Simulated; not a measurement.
# Sc4AlAs: one candidate of a structure search

The task: take a trial cell of Sc4AlAs to zero force and stress.

Method: DFT PBE, scalar-relativistic, plane waves, PAW.

## (1) Starting point

Symmetry: P4/mmm, No. 123, tetragonal system. The conventional cell has a = 5.860 Å, b = 5.860 Å, c = 3.821 Å, α = 90.00°, β = 90.00°, γ = 90.00°. Sc (site symmetry m2m) is surrounded by 1 As at 1.73 Å. Al (site symmetry 4/mmm) has 8 Sc at 3.17 Å in its first shell of neighbours. As (site symmetry 4/mmm) is surrounded by 4 Sc at 1.73 Å.

As a file:

```cif
data_structure
_symmetry_space_group_name_H-M 'P 1'
_symmetry_Int_Tables_number 1
_cell_length_a 5.8598
_cell_length_b 5.8598
_cell_length_c 3.8207
_cell_angle_alpha 90.000
_cell_angle_beta 90.000
_cell_angle_gamma 90.000
_cell_volume 131.19
loop_
_atom_site_label
_atom_site_type_symbol
_atom_site_fract_x
_atom_site_fract_y
_atom_site_fract_z
_atom_site_occupancy
Sc1 Sc 0.79521 0.50000 0.00000 1
Sc2 Sc 0.20479 0.50000 0.00000 1
Sc3 Sc 0.50000 0.79521 0.00000 1
Sc4 Sc 0.50000 0.20479 0.00000 1
Al1 Al 0.00000 0.00000 0.00000 1
As1 As 0.50000 0.50000 0.00000 1
```

The cell is invented: random cell by space group and Wyckoff sites (P4/mmm, No. 123). The dimensions are guesses.

## (2) Probe: one point on a coarse mesh

File input.yaml:

```yaml
crystal:
  lattice:
    - [5.85980751, 0.0, 0.0]
    - [0.0, 5.85980751, 0.0]
    - [0.0, 0.0, 3.82074759]
  atoms:
    - { symbol: Sc, position: [0.79521218, 0.5, 0.0] }
    - { symbol: Sc, position: [0.20478782, 0.5, 0.0] }
    - { symbol: Sc, position: [0.5, 0.79521218, 0.0] }
    - { symbol: Sc, position: [0.5, 0.20478782, 0.0] }
    - { symbol: Al, position: [0.0, 0.0, 0.0] }
    - { symbol: As, position: [0.5, 0.5, 0.0] }
basis:
  ecutwfc: 420
kpoints:
  mp_grid: { grid: [4, 4, 4] }
hamiltonian:
  xc: pbe
scf:
  occupations: { method: gaussian, width: 0.1 }
  lower_state_search: "off"
output:
  forces: true
  stress: true
  eigenvalues: true
```

Command:

```sh
dft run input.yaml --threads 1 --pin off --max-ram 2560MiB --backend cpu --events-out ev --progress --plain --runs-dir out
```

The log of the run, shortened:

```text
Warning: RAYON_NUM_THREADS=1 ignored (pool sized by the plan → 1); use --threads N
[...]
Pseudopotentials: kind: paw
Pseudopotential: Sc, paw, valence charge 11, recommended cutoff 420 eV (normal), Sc.paw
Pseudopotential: Al, paw, valence charge 3, recommended cutoff 420 eV (normal), Al.paw
Pseudopotential: As, paw, valence charge 15, recommended cutoff 420 eV (normal), As.paw
Functional definition: PBE
[...]
Crystal: 6 atoms, lattice volume = 131.194 Å³
Basis set: ecut = 420 eV, 2601 PW (Γ), exchange–correlation on 80×80×54 points (8 copies of the dense FFT grid, shifted against one another)
Bands: 38, of which v1, the nominal top of the filled ones, is band 31 counted from 1 (30 counted from 0)
[...]
SCF converged after 8 iterations
Free energy (F): -13900.865095 eV
[...]
E sigma→0 (E₀):  -13900.841859 eV
Entropy (-TS):   -0.046472 eV (-7.745 meV/atom)
Fermi energy:    9.157859 eV
[...]
--- Forces (eV/Å), atoms counted from 1 ---
  atom   1  Sc    30.79589654     0.00000000     0.00000000
  atom   2  Sc   -30.79589654     0.00000000     0.00000000
  atom   3  Sc     0.00000000    30.79589654     0.00000000
  atom   4  Sc     0.00000000   -30.79589654     0.00000000
  atom   5  Al     0.00000000     0.00000000     0.00000000
  atom   6  As     0.00000000     0.00000000     0.00000000
[...]
--- Stress (GPa, compression-positive) ---
      136.318497       0.000000       0.000000
        0.000000     136.318497       0.000000
        0.000000       0.000000      -8.964928
  P = ⅓ Tr σ = 87.8907 GPa (878.907 kbar)
--- Band table (eV; the first three rows and the last of 18) ---
[...]
```

Run time: 13 s. Hardware: 1 thread of AMD EPYC (Zen 3), shared host; peak memory 0.43 GiB.

From the probe: pressure 87.9 GPa, largest force 30.80 eV/Å, gap on this mesh none (metal). A guess like this is first relaxed loosely on the coarse mesh.

(Continued in part 2 of 3.)
